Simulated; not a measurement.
# LaP: the structure under pressure

Aim: for LaP, follow the structure under pressure.

Computed with an electronic-structure code (DFT PBE, scalar-relativistic, plane waves, PAW, unless a step's input says otherwise).

### Step 1. Starting point

It takes space group P4/mmm (No. 123, tetragonal). The conventional cell has a = 3.671 Å, b = 3.671 Å, c = 2.864 Å, α = 90.00°, β = 90.00°, γ = 90.00°. La (site symmetry 4/mmm) has 2 La at 2.86 Å and 8 P at 2.96 Å as nearest neighbours. P (site symmetry 4/mmm) is surrounded by 2 P at 2.86 Å and 8 La at 2.96 Å.

Structure file:

```xyz
2
Lattice="3.6714 0.0000 0.0000 0.0000 3.6714 0.0000 0.0000 0.0000 2.8637" Properties=species:S:1:pos:R:3 pbc="T T T"
La    0.0000    0.0000    0.0000
P     1.8357    1.8357    1.4318
```

### Step 2. Relaxing cell and atoms: LaP, no spin, 25 GPa

Input file input.yaml:

```yaml
crystal:
  lattice:
    - [3.6713932124, 0.0, 0.0]
    - [0.0, 3.6713932124, 0.0]
    - [0.0, 0.0, 2.8636867056]
  atoms:
    - { symbol: La, position: [0.0, 0.0, 0.0] }
    - { symbol: P, position: [0.5, 0.5, 0.5] }
scf:
  occupations: { method: gaussian, width: 0.05 }
output:
  forces: true
  stress: true
  eigenvalues: true
  write_density: true
  write_potential: true
  elf: true
  volumetric_format: npy
kpoints:
  mp_grid: { grid: [12, 12, 14] }
hamiltonian:
  xc: pbe
relax:
  f_tol: 0.005
  max_steps: 60
  cell: { stress_tol: 0.03, p_target: 25.0 }
```

Command:

```sh
dft run input.yaml --threads 4 --pin off --max-ram 8192MiB --backend cpu --events-out ev --progress --plain --runs-dir out
```

Standard output:

```text
Warning: RAYON_NUM_THREADS=4 ignored (pool sized by the plan → 4); use --threads N
Engine: dft, x86_64-unknown-linux-gnu
Pseudopotentials: kind: paw
Pseudopotential: La, paw, valence charge 11, recommended cutoff 420 eV (normal), La.paw
Pseudopotential: P, paw, valence charge 5, recommended cutoff 420 eV (normal), P.paw
Functional definition: PBE
  parameter kappa = 0.804
  parameter beta = 0.06672455060314922
  exchange = pbe_x(kappa = kappa, mu = beta*pi^2/3)
  correlation = pbe_c(beta = beta)
Crystal: 2 atoms, lattice volume = 38.600 Å³
Basis set: ecut = 420 eV, 745 PW (Γ), exchange–correlation on 50×50×40 points (8 copies of the dense FFT grid, shifted against one another)
Bands: 12, of which v1, the nominal top of the filled ones, is band 8 counted from 1 (7 counted from 0)
Symmetry: 16 space group operations
Space group: P4/mmm (ITA 123), of the structure as read, at distance tolerance 3.4e-5 Å
k-points: 224 of 2016
Non-local potential: La, projectors of the file, l = 0: 3, l = 1: 2, l = 2: 2, l = 3: 3
Non-local potential: P, projectors of the file, l = 0: 2, l = 1: 2, l = 2: 2
PAW form: soft (Blöchl's): semilocal exchange-correlation on the pseudo side does not see the compensation charge
PAW one-centre angular grid: La, 590 points (default); XC on 64 Gauss nodes
PAW one-centre angular grid: P, 110 points (default); XC on 64 Gauss nodes
Initial density: superposition of atomic densities (neutral atoms: chi_scale 0, normalization atom), corrected by the library's trained network
Initial wavefunctions: pseudopotential atomic-orbital guess
Functional: x = pbe(κ = 0.804, μ = 0.2195149727645171), c = pbe(β = 0.06672455060314922)
SCF iter   1: F=—  HF=-7007.444293 eV  |F-HF|=—  |Δ(HF+E_count)|=         —  Δρ=5.88e-3  dr2=9.81e-3  ethr=1.77e-3  ⟨swp⟩=5.0  Hψ=14797  notcnv=0
preconditioner: auto → none  [metal: Δε(μ)=0.019 eV  Ē_g=11.416 eV  σ=0.050 eV  W_gap=0.21  n_scr=6 (ndim 8)  ℏωp=22.4 eV  f_vac=0.000  D(μ)=0.67/eV (n_scr^D=4)  sad-step TF]
SCF iter   2: F=—  HF=-7007.443413 eV  |F-HF|=—  |Δ(HF+E_count)|=   8.80e-4  Δρ=3.56e-3  dr2=4.03e-3  ethr=6.13e-5  ⟨swp⟩=2.4  Hψ=6042  notcnv=0  defer=10
SCF iter   3: F=—  HF=-7007.443206 eV  |F-HF|=—  |Δ(HF+E_count)|=   2.08e-4  Δρ=4.70e-4  dr2=1.02e-4  ethr=2.52e-5  ⟨swp⟩=2.2  Hψ=4406  notcnv=0  defer=10
SCF iter   4: F=—  HF=-7007.443207 eV  |F-HF|=—  |Δ(HF+E_count)|=   1.44e-6  Δρ=3.04e-4  dr2=7.91e-5  ethr=6.39e-7  ⟨swp⟩=2.0  Hψ=4817  notcnv=0  defer=10
SCF iter   5: F=—  HF=-7007.443214 eV  |F-HF|=—  |Δ(HF+E_count)|=   6.49e-6  Δρ=1.06e-4  dr2=6.85e-6  ethr=4.95e-7  ⟨swp⟩=2.1  Hψ=3332  notcnv=0  defer=10
SCF iter   6: F=—  HF=-7007.443213 eV  |F-HF|=—  |Δ(HF+E_count)|=   7.75e-7  Δρ=2.64e-5  dr2=4.05e-7  ethr=4.28e-8  ⟨swp⟩=2.3  Hψ=3614  notcnv=0  defer=10
SCF iter   7: F=-7007.443213 eV  HF=-7007.443213 eV  |F-HF|=3.22e-9  |Δ(HF+E_count)|=   2.50e-9  Δρ=5.53e-6  dr2=9.21e-9  ethr=6.25e-10  ⟨swp⟩=9.4  Hψ=19840  notcnv=0
SCF 1 converged in 7 iterations: F = -7007.443213 eV  dr2 = 9.21e-9
relax step   1: F+E_penalty+E_count = -7007.44321283 eV  Δ(F+E_penalty+E_count) = +0.000e0 eV  max|allowed force component| = 4.930e-31 eV/Å  Δτ_max = 0.0000 Å  P = +22.509 GPa  Ω = 38.600 Å³  (7 SCF iters, dr2 threshold 1.00e-7 eV, accepted)
Crystal: 2 atoms, lattice volume = 37.010 Å³
Basis set: ecut = 420 eV, 703 PW (Γ), exchange–correlation on 50×50×40 points (8 copies of the dense FFT grid, shifted against one another)
Initial density: handed on by an earlier stage of this run
Initial wavefunctions: those handed on with the density
iter 1 solved again at ethr=9.17e-4 eV; its pass at ethr=3.10e-3 eV (dr2=1.47e-1 eV) is discarded
SCF iter   1: F=—  HF=-7007.370075 eV  |F-HF|=—  |Δ(HF+E_count)|=         —  Δρ=1.39e-2  dr2=1.47e-1  ethr=9.17e-4  ⟨swp⟩=1.0  Hψ=28991  notcnv=0
preconditioner: auto → none  [metal: Δε(μ)=0.031 eV  Ē_g=11.582 eV  σ=0.050 eV  W_gap=0.34  n_scr=6 (ndim 8)  ℏωp=22.8 eV  f_vac=0.000  D(μ)=0.72/eV (n_scr^D=4)]
SCF iter   2: F=—  HF=-7007.341008 eV  |F-HF|=—  |Δ(HF+E_count)|=   2.91e-2  Δρ=7.67e-3  dr2=4.44e-2  ethr=9.17e-4  ⟨swp⟩=3.8  Hψ=5768  notcnv=0
SCF iter   3: F=—  HF=-7007.329774 eV  |F-HF|=—  |Δ(HF+E_count)|=   1.12e-2  Δρ=2.54e-3  dr2=2.21e-3  ethr=2.77e-4  ⟨swp⟩=3.3  Hψ=5796  notcnv=0
SCF iter   4: F=—  HF=-7007.329500 eV  |F-HF|=—  |Δ(HF+E_count)|=   2.74e-4  Δρ=8.92e-4  dr2=1.45e-4  ethr=1.38e-5  ⟨swp⟩=2.3  Hψ=4330  notcnv=0
SCF iter   5: F=—  HF=-7007.329568 eV  |F-HF|=—  |Δ(HF+E_count)|=   6.80e-5  Δρ=8.09e-5  dr2=1.38e-6  ethr=9.06e-7  ⟨swp⟩=1.5  Hψ=3116  notcnv=0
SCF iter   6: F=-7007.329569 eV  HF=-7007.329569 eV  |F-HF|=3.85e-8  |Δ(HF+E_count)|=   8.36e-7  Δρ=2.11e-5  dr2=6.08e-8  ethr=1.25e-9  ⟨swp⟩=12.0  Hψ=24615  notcnv=0
SCF 2 converged in 6 iterations: F = -7007.329569 eV  dr2 = 6.08e-8
  Residual-converged pass: ⟨swp⟩=1.0  Hψ=3596  notcnv=0  max |occ|·‖R‖ = 7.1e-9 eV (tolerance 1.0e-8 eV)  dr2=6.08e-8  dr2_onsite=4.97e-9  max |Δocc| = 1.5e-10
relax step   2: F+E_penalty+E_count = -7007.32956931 eV  Δ(F+E_penalty+E_count) = +1.136e-1 eV  max|allowed force component| = 5.719e-30 eV/Å  Δτ_max = 0.0000 Å  P = +29.856 GPa  Ω = 37.010 Å³  energy of the carried Pulay correction = +1.634e-4 eV  (6 SCF iters, dr2 threshold 2.00e-7 eV, accepted)
Crystal: 2 atoms, lattice volume = 37.992 Å³
Basis set: ecut = 420 eV, 735 PW (Γ), exchange–correlation on 50×50×40 points (8 copies of the dense FFT grid, shifted against one another)
iter 1 solved again at ethr=3.32e-6 eV; its pass at ethr=3.10e-3 eV (dr2=5.31e-4 eV) is discarded
SCF iter   1: F=—  HF=-7007.498678 eV  |F-HF|=—  |Δ(HF+E_count)|=         —  Δρ=1.05e-3  dr2=5.34e-4  ethr=3.32e-6  ⟨swp⟩=2.0  Hψ=27254  notcnv=0
preconditioner: auto → none  [metal: Δε(μ)=0.022 eV  Ē_g=11.427 eV  σ=0.050 eV  W_gap=0.24  n_scr=6 (ndim 8)  ℏωp=22.5 eV  f_vac=0.000  D(μ)=0.69/eV (n_scr^D=4)]
SCF iter   2: F=—  HF=-7007.498478 eV  |F-HF|=—  |Δ(HF+E_count)|=   2.00e-4  Δρ=4.06e-4  dr2=6.65e-5  ethr=3.32e-6  ⟨swp⟩=2.1  Hψ=3711  notcnv=0
SCF iter   3: F=—  HF=-7007.498511 eV  |F-HF|=—  |Δ(HF+E_count)|=   3.32e-5  Δρ=2.09e-4  dr2=2.71e-5  ethr=4.16e-7  ⟨swp⟩=2.5  Hψ=4399  notcnv=0
SCF iter   4: F=—  HF=-7007.498502 eV  |F-HF|=—  |Δ(HF+E_count)|=   9.70e-6  Δρ=6.93e-5  dr2=1.11e-6  ethr=1.70e-7  ⟨swp⟩=2.0  Hψ=3602  notcnv=0
SCF iter   5: F=-7007.498501 eV  HF=-7007.498501 eV  |F-HF|=4.25e-9  |Δ(HF+E_count)|=   6.21e-7  Δρ=1.00e-5  dr2=2.00e-8  ethr=1.25e-9  ⟨swp⟩=11.3  Hψ=22824  notcnv=0
SCF 3 converged in 5 iterations: F = -7007.498501 eV  dr2 = 2.00e-8
relax step   3: F+E_penalty+E_count = -7007.49850103 eV  Δ(F+E_penalty+E_count) = -1.689e-1 eV  max|allowed force component| = 9.368e-31 eV/Å  Δτ_max = 0.0000 Å  P = +25.374 GPa  Ω = 37.992 Å³  energy of the carried Pulay correction = +7.147e-5 eV  (5 SCF iters, dr2 threshold 2.00e-7 eV, accepted)
Crystal: 2 atoms, lattice volume = 38.090 Å³
Basis set: ecut = 420 eV, 743 PW (Γ), exchange–correlation on 50×50×40 points (8 copies of the dense FFT grid, shifted against one another)
iter 1 solved again at ethr=4.23e-6 eV; its pass at ethr=3.10e-3 eV (dr2=6.76e-4 eV) is discarded
SCF iter   1: F=—  HF=-7007.514667 eV  |F-HF|=—  |Δ(HF+E_count)|=         —  Δρ=9.06e-4  dr2=6.28e-4  ethr=4.23e-6  ⟨swp⟩=2.1  Hψ=25588  notcnv=0
preconditioner: auto → none  [metal: Δε(μ)=0.011 eV  Ē_g=11.424 eV  σ=0.050 eV  W_gap=0.13  n_scr=6 (ndim 8)  ℏωp=22.5 eV  f_vac=0.000  D(μ)=0.68/eV (n_scr^D=4)]
SCF iter   2: F=—  HF=-7007.514543 eV  |F-HF|=—  |Δ(HF+E_count)|=   1.24e-4  Δρ=4.77e-4  dr2=1.78e-4  ethr=3.92e-6  ⟨swp⟩=2.2  Hψ=3944  notcnv=0
SCF iter   3: F=—  HF=-7007.514557 eV  |F-HF|=—  |Δ(HF+E_count)|=   1.35e-5  Δρ=1.54e-4  dr2=9.83e-6  ethr=1.11e-6  ⟨swp⟩=2.1  Hψ=3666  notcnv=0
SCF iter   4: F=—  HF=-7007.514555 eV  |F-HF|=—  |Δ(HF+E_count)|=   1.71e-6  Δρ=5.72e-5  dr2=6.94e-7  ethr=6.14e-8  ⟨swp⟩=2.4  Hψ=4252  notcnv=0
SCF iter   5: F=-7007.514555 eV  HF=-7007.514555 eV  |F-HF|=1.06e-9  |Δ(HF+E_count)|=   2.63e-8  Δρ=5.02e-6  dr2=5.80e-9  ethr=1.25e-9  ⟨swp⟩=10.3  Hψ=21461  notcnv=0
SCF 4 converged in 5 iterations: F = -7007.514555 eV  dr2 = 5.80e-9
relax step   4: F+E_penalty+E_count = -7007.51455486 eV  Δ(F+E_penalty+E_count) = -1.605e-2 eV  max|allowed force component| = 6.705e-30 eV/Å  Δτ_max = 0.0000 Å  P = +25.011 GPa  Ω = 38.090 Å³  energy of the carried Pulay correction = +6.322e-5 eV  (5 SCF iters, dr2 threshold 2.00e-7 eV, accepted)
Crystal: 2 atoms, lattice volume = 38.099 Å³
iter 1 solved again at ethr=8.83e-7 eV; its pass at ethr=3.10e-3 eV (dr2=1.41e-4 eV) is discarded
SCF iter   1: F=—  HF=-7007.516033 eV  |F-HF|=—  |Δ(HF+E_count)|=         —  Δρ=4.13e-4  dr2=1.30e-4  ethr=8.83e-7  ⟨swp⟩=2.0  Hψ=24822  notcnv=0
preconditioner: auto → none  [metal: Δε(μ)=0.010 eV  Ē_g=11.417 eV  σ=0.050 eV  W_gap=0.11  n_scr=6 (ndim 8)  ℏωp=22.5 eV  f_vac=0.000  D(μ)=0.68/eV (n_scr^D=4)]
SCF iter   2: F=—  HF=-7007.516067 eV  |F-HF|=—  |Δ(HF+E_count)|=   3.39e-5  Δρ=2.17e-4  dr2=3.68e-5  ethr=8.15e-7  ⟨swp⟩=2.2  Hψ=3814  notcnv=0
SCF iter   3: F=—  HF=-7007.516058 eV  |F-HF|=—  |Δ(HF+E_count)|=   9.24e-6  Δρ=7.20e-5  dr2=2.03e-6  ethr=2.30e-7  ⟨swp⟩=2.1  Hψ=3646  notcnv=0
SCF iter   4: F=-7007.516058 eV  HF=-7007.516058 eV  |F-HF|=9.05e-9  |Δ(HF+E_count)|=   2.88e-7  Δρ=2.69e-5  dr2=1.52e-7  ethr=1.03e-9  ⟨swp⟩=8.9  Hψ=21781  notcnv=0
SCF 5 converged in 4 iterations: F = -7007.516058 eV  dr2 = 1.52e-7
relax step   5: F+E_penalty+E_count = -7007.51605783 eV  Δ(F+E_penalty+E_count) = -1.503e-3 eV  max|allowed force component| = 1.972e-31 eV/Å  Δτ_max = 0.0000 Å  P = +25.004 GPa  Ω = 38.099 Å³  energy of the carried Pulay correction = +6.279e-5 eV  (4 SCF iters, dr2 threshold 1.64e-7 eV, accepted)
Basis set: ecut = 420 eV, 743 PW (Γ), exchange–correlation on 48×48×48 points (8 copies of the dense FFT grid, shifted against one another)
Initial wavefunctions: pseudopotential atomic-orbital guess (no wavefunctions were taken with the density)
iter 1 solved again at ethr=2.91e-8 eV; its pass at ethr=3.10e-3 eV (dr2=4.66e-6 eV) is discarded
SCF iter   1: F=—  HF=-7007.516216 eV  |F-HF|=—  |Δ(HF+E_count)|=         —  Δρ=6.96e-5  dr2=3.09e-7  ethr=2.91e-8  ⟨swp⟩=3.2  Hψ=22882  notcnv=0
preconditioner: auto → none  [metal: Δε(μ)=0.013 eV  Ē_g=11.415 eV  σ=0.050 eV  W_gap=0.14  n_scr=6 (ndim 8)  ℏωp=22.5 eV  f_vac=0.000  D(μ)=0.67/eV (n_scr^D=4)]
SCF iter   2: F=—  HF=-7007.516239 eV  |F-HF|=—  |Δ(HF+E_count)|=   2.36e-5  Δρ=3.51e-5  dr2=7.36e-8  ethr=1.93e-9  ⟨swp⟩=2.3  Hψ=4507  notcnv=0
SCF iter   3: F=—  HF=-7007.516240 eV  |F-HF|=—  |Δ(HF+E_count)|=   2.90e-7  Δρ=8.77e-6  dr2=6.24e-8  ethr=4.60e-10  ⟨swp⟩=2.1  Hψ=4254  notcnv=0
SCF iter   4: F=—  HF=-7007.516240 eV  |F-HF|=—  |Δ(HF+E_count)|=   1.32e-8  Δρ=1.23e-6  dr2=2.12e-10  ethr=3.90e-10  ⟨swp⟩=2.0  Hψ=3588  notcnv=0
SCF iter   5: F=—  HF=-7007.516240 eV  |F-HF|=—  |Δ(HF+E_count)|=  2.95e-10  Δρ=4.57e-7  dr2=1.90e-11  ethr=1.32e-12  ⟨swp⟩=2.0  Hψ=4481  notcnv=0
SCF iter   6: F=-7007.516240 eV  HF=-7007.516240 eV  |F-HF|=0.00e0  |Δ(HF+E_count)|=  3.46e-11  Δρ=4.59e-8  dr2=2.71e-13  ethr=1.00e-12  ⟨swp⟩=5.8  Hψ=11282  notcnv=0
SCF 6 converged in 6 iterations: F = -7007.516240 eV  dr2 = 2.71e-13
relax step   6: F+E_penalty+E_count = -7007.51623967 eV  Δ(F+E_penalty+E_count) = -1.818e-4 eV  max|allowed force component| = 6.409e-31 eV/Å  Δτ_max = 0.0000 Å  P = +25.018 GPa  Ω = 38.099 Å³  stress off target by 5.02e-2 GPa  SCF on the basis re-selected at this cell (its energy is not comparable with the rows above)  (6 SCF iters)
basis re-selected at this cell: Δ(F+E_penalty+E_count) = -1.818e-4 eV, ΔP = +0.014 GPa vs the last step (what re-selecting the basis moved, of the pressure what is left beyond the Pulay correction that the steps carried, after the strain that the cell walked since its last selection, with what the two solves' SCF thresholds leave and, on support functions, any second-order correction that the steps lacked; it is no measure of the basis error at this ecutwfc). The dense FFT grid was sized anew with the basis: this SCF ran on 24×24×24 points, the steps before it on 25×25×20, so part of this shift can come from that change (see relax.cell in the input reference). This SCF's stress stands 5.02e-2 GPa from its target on what of the cell is left free (relax.cell.stress_tol is 3.00e-2 GPa) and its largest allowed force component is 6.41e-31 eV/Å (relax.f_tol is 5.00e-3 eV/Å): not within both, so this SCF does not close the relaxation
Crystal: 2 atoms, lattice volume = 38.104 Å³
iter 1 solved again at ethr=1.59e-8 eV; its pass at ethr=3.10e-3 eV (dr2=2.54e-6 eV) is discarded
SCF iter   1: F=—  HF=-7007.517001 eV  |F-HF|=—  |Δ(HF+E_count)|=         —  Δρ=5.89e-5  dr2=2.65e-6  ethr=1.59e-8  ⟨swp⟩=2.5  Hψ=23301  notcnv=0
preconditioner: auto → none  [metal: Δε(μ)=0.011 eV  Ē_g=11.415 eV  σ=0.050 eV  W_gap=0.13  n_scr=6 (ndim 8)  ℏωp=22.5 eV  f_vac=0.000  D(μ)=0.68/eV (n_scr^D=4)]
SCF iter   2: F=—  HF=-7007.517023 eV  |F-HF|=—  |Δ(HF+E_count)|=   2.19e-5  Δρ=3.02e-5  dr2=7.12e-7  ethr=1.59e-8  ⟨swp⟩=2.2  Hψ=3798  notcnv=0
SCF iter   3: F=—  HF=-7007.517023 eV  |F-HF|=—  |Δ(HF+E_count)|=   1.78e-7  Δρ=9.99e-6  dr2=4.06e-8  ethr=4.45e-9  ⟨swp⟩=2.0  Hψ=3624  notcnv=0
SCF iter   4: F=-7007.517023 eV  HF=-7007.517023 eV  |F-HF|=3.64e-12  |Δ(HF+E_count)|=   5.98e-9  Δρ=3.76e-6  dr2=3.08e-9  ethr=3.94e-11  ⟨swp⟩=7.4  Hψ=15525  notcnv=0
SCF 7 converged in 4 iterations: F = -7007.517023 eV  dr2 = 3.08e-9
relax step   7: F+E_penalty+E_count = -7007.51702272 eV  Δ(F+E_penalty+E_count) = -7.830e-4 eV  max|allowed force component| = 2.071e-30 eV/Å  Δτ_max = 0.0000 Å  P = +25.001 GPa  Ω = 38.104 Å³  energy of the carried Pulay correction = -4.009e-7 eV  (4 SCF iters, dr2 threshold 6.30e-9 eV, accepted)
iter 1 solved again at ethr=2.76e-8 eV; its pass at ethr=3.10e-3 eV (dr2=4.41e-6 eV) is discarded
SCF iter   1: F=—  HF=-7007.517001 eV  |F-HF|=—  |Δ(HF+E_count)|=         —  Δρ=3.84e-6  dr2=3.15e-9  ethr=2.76e-8  ⟨swp⟩=3.3  Hψ=22899  notcnv=0
preconditioner: auto → none  [metal: Δε(μ)=0.012 eV  Ē_g=11.415 eV  σ=0.050 eV  W_gap=0.13  n_scr=6 (ndim 8)  ℏωp=22.5 eV  f_vac=0.000  D(μ)=0.67/eV (n_scr^D=4)]
SCF iter   2: F=—  HF=-7007.517023 eV  |F-HF|=—  |Δ(HF+E_count)|=   2.23e-5  Δρ=2.02e-6  dr2=7.32e-10  ethr=1.97e-11  ⟨swp⟩=3.0  Hψ=5086  notcnv=0
SCF iter   3: F=—  HF=-7007.517023 eV  |F-HF|=—  |Δ(HF+E_count)|=  1.70e-10  Δρ=6.44e-7  dr2=2.97e-10  ethr=4.57e-12  ⟨swp⟩=2.7  Hψ=4409  notcnv=0
SCF iter   4: F=—  HF=-7007.517023 eV  |F-HF|=—  |Δ(HF+E_count)|=  5.73e-11  Δρ=2.58e-7  dr2=4.06e-11  ethr=1.86e-12  ⟨swp⟩=2.1  Hψ=3699  notcnv=0
SCF iter   5: F=-7007.517023 eV  HF=-7007.517023 eV  |F-HF|=9.09e-13  |Δ(HF+E_count)|=  1.09e-11  Δρ=1.02e-7  dr2=2.19e-12  ethr=1.00e-12  ⟨swp⟩=4.2  Hψ=12015  notcnv=0
SCF 8 converged in 5 iterations: F = -7007.517023 eV  dr2 = 2.19e-12
relax step   8: F+E_penalty+E_count = -7007.51702290 eV  Δ(F+E_penalty+E_count) = -1.829e-7 eV  max|allowed force component| = 1.233e-30 eV/Å  Δτ_max = 0.0000 Å  P = +25.001 GPa  Ω = 38.104 Å³  stress off target by 1.61e-3 GPa  SCF on the basis re-selected at this cell (its energy is not comparable with the rows above)  (5 SCF iters)
basis re-selected at this cell: Δ(F+E_penalty+E_count) = -1.829e-7 eV, ΔP = -0.000 GPa vs the last step (what re-selecting the basis moved, of the pressure what is left beyond the Pulay correction that the steps carried, after the strain that the cell walked since its last selection, with what the two solves' SCF thresholds leave and, on support functions, any second-order correction that the steps lacked; it is no measure of the basis error at this ecutwfc). This SCF's stress stands 1.61e-3 GPa from its target on what of the cell is left free (relax.cell.stress_tol is 3.00e-2 GPa) and its largest allowed force component is 1.23e-30 eV/Å (relax.f_tol is 5.00e-3 eV/Å): within both
SCF converged after 5 iterations
Free energy (F): -7007.517023 eV
Harris-Foulkes:  -7007.517023 eV  (|F-HF|=9.09e-13)
Internal energy: -7007.516180 eV  (E = F + TS)
E sigma→0 (E₀):  -7007.516601 eV
Entropy (-TS):   -0.000843 eV (-0.422 meV/atom)
Fermi energy:    15.258108 eV
--- Per-component energies (eV) ---
  E_band       = 48.285528
  E_kinetic    = 274.195489
  E_local      = -224.810965  (includes V_loc(G=0)·N_el)
  E_nonlocal   = 131.597806
  E_hartree    = 77.418270
  E_xc         = -205.926365
  E_vxc        = -215.255530  (∫ρ·V_xc dr)
  E_paw        = -5987.169618  (= ΣΔE_a)
  E_vpaw       = -72.277819  (= ΣTr[D̂ρ^β])
  E_aug_tail   = 0.000003  (compensation charges beyond the density's cutoff)
  E_ewald      = -1072.820798
  E_smearing   = -0.000843  (= −TS)
  E_closure    = -0.000000  (closes the sum)
  Σ components = -7007.517023   (vs F -7007.517023, Δ=0.00e0)
--- Forces (eV/Å), atoms counted from 1 ---
  atom   1  La    -0.00000000    -0.00000000     0.00000000
  atom   2  P     -0.00000000     0.00000000     0.00000000
  max |Σ_I F_I| component: 1.48e-30 eV/Å
--- Stress (GPa, compression-positive) ---
       25.000475      -0.000000       0.000000
       -0.000000      25.000475       0.000000
        0.000000       0.000000      25.001612
  P = ⅓ Tr σ = 25.0009 GPa (250.009 kbar)
--- Band table (eV; the first three rows and the last of 224) ---
  k-point 0: bands = ["-17.2032", "-0.4899", "-0.4899", "0.7503", "3.8798", "13.2712", "13.7855", "14.8224", "14.8224", "16.5991", "17.7578", "17.7578"]
  k-point 1: bands = ["-17.1763", "-0.4636", "-0.4636", "0.4644", "4.0344", "13.3354", "13.9928", "14.7680", "14.7680", "16.3343", "17.7444", "17.7444"]
  k-point 2: bands = ["-17.0999", "-0.3889", "-0.3889", "-0.2280", "4.4020", "13.5264", "14.1201", "14.5917", "14.5917", "16.1144", "17.7165", "17.7165"]
  k-point 223: bands = ["-16.3347", "-2.3510", "-0.9823", "-0.9823", "6.6722", "9.6574", "9.8644", "9.8644", "17.9111", "18.1749", "18.1749", "18.3787"]
--- Relaxed structure (6 steps of the walk, 6 accepted, 2 SCFs on fresh bases) ---
  F+E_penalty+E_count = -7007.51702290 eV   max|allowed force component| = 1.233e-30 eV/Å   (the final SCF, on the basis selected at the relaxed cell)
  cell:  # Å, volume = 38.1044 Å³
    - [3.533902482108076, -1.724453314611495e-33, 0.0]
    - [-1.724453314611495e-33, 3.533902482108076, 0.0]
    - [0.0, 0.0, 3.0511707835761914]
  atoms:
    - { symbol: La, position: [5.284195302330192e-35, -5.412265959197138e-35, 0.0] }
    - { symbol: P, position: [0.5, 0.5, 0.5] }
```

Wall time 52 s (4 threads of Intel Xeon Platinum 8488C (Sapphire Rapids), shared host); peak memory 0.59 GiB.

Step by step:

| step | energy from step 1 (eV/cell) | largest force component (eV/Å) | pressure (GPa) | volume (Å³) |
| --- | --- | --- | --- | --- |
| 1 | 0.0000 | 0.0000 | 22.51 | 38.60 |
| 2 | 0.1136 | 0.0000 | 29.86 | 37.01 |
| 3 | -0.0553 | 0.0000 | 25.37 | 37.99 |
| 4 | -0.0713 | 0.0000 | 25.01 | 38.09 |
| 5 | -0.0728 | 0.0000 | 25.00 | 38.10 |
| 6 | -0.0730 | 0.0000 | 25.02 | 38.10 |
| 7 | -0.0738 | 0.0000 | 25.00 | 38.10 |
| 8 | -0.0738 | 0.0000 | 25.00 | 38.10 |

Step 1 is the start. Steps 6, 8 each repeat the geometry before them on a plane-wave basis chosen anew, so the energy can jump there without any move.

«Before» is this run's own start.

|  | before | after | change |
| --- | --- | --- | --- |
| a (Å) | 3.671 | 3.534 | -3.7 % |
| b (Å) | 3.671 | 3.534 | -3.7 % |
| c (Å) | 2.864 | 3.051 | +6.5 % |
| volume (Å³/atom) | 19.30 | 19.05 | -1.3 % |
| shortest distance (Å) | 2.864 | 2.928 | +2.2 % |
| space group (0.01 Å) | P4/mmm | P4/mmm | same |

Forces and stress were held to the start's 16 operations: a distortion of lower symmetry was not tested.

[end of part 1 of 4]
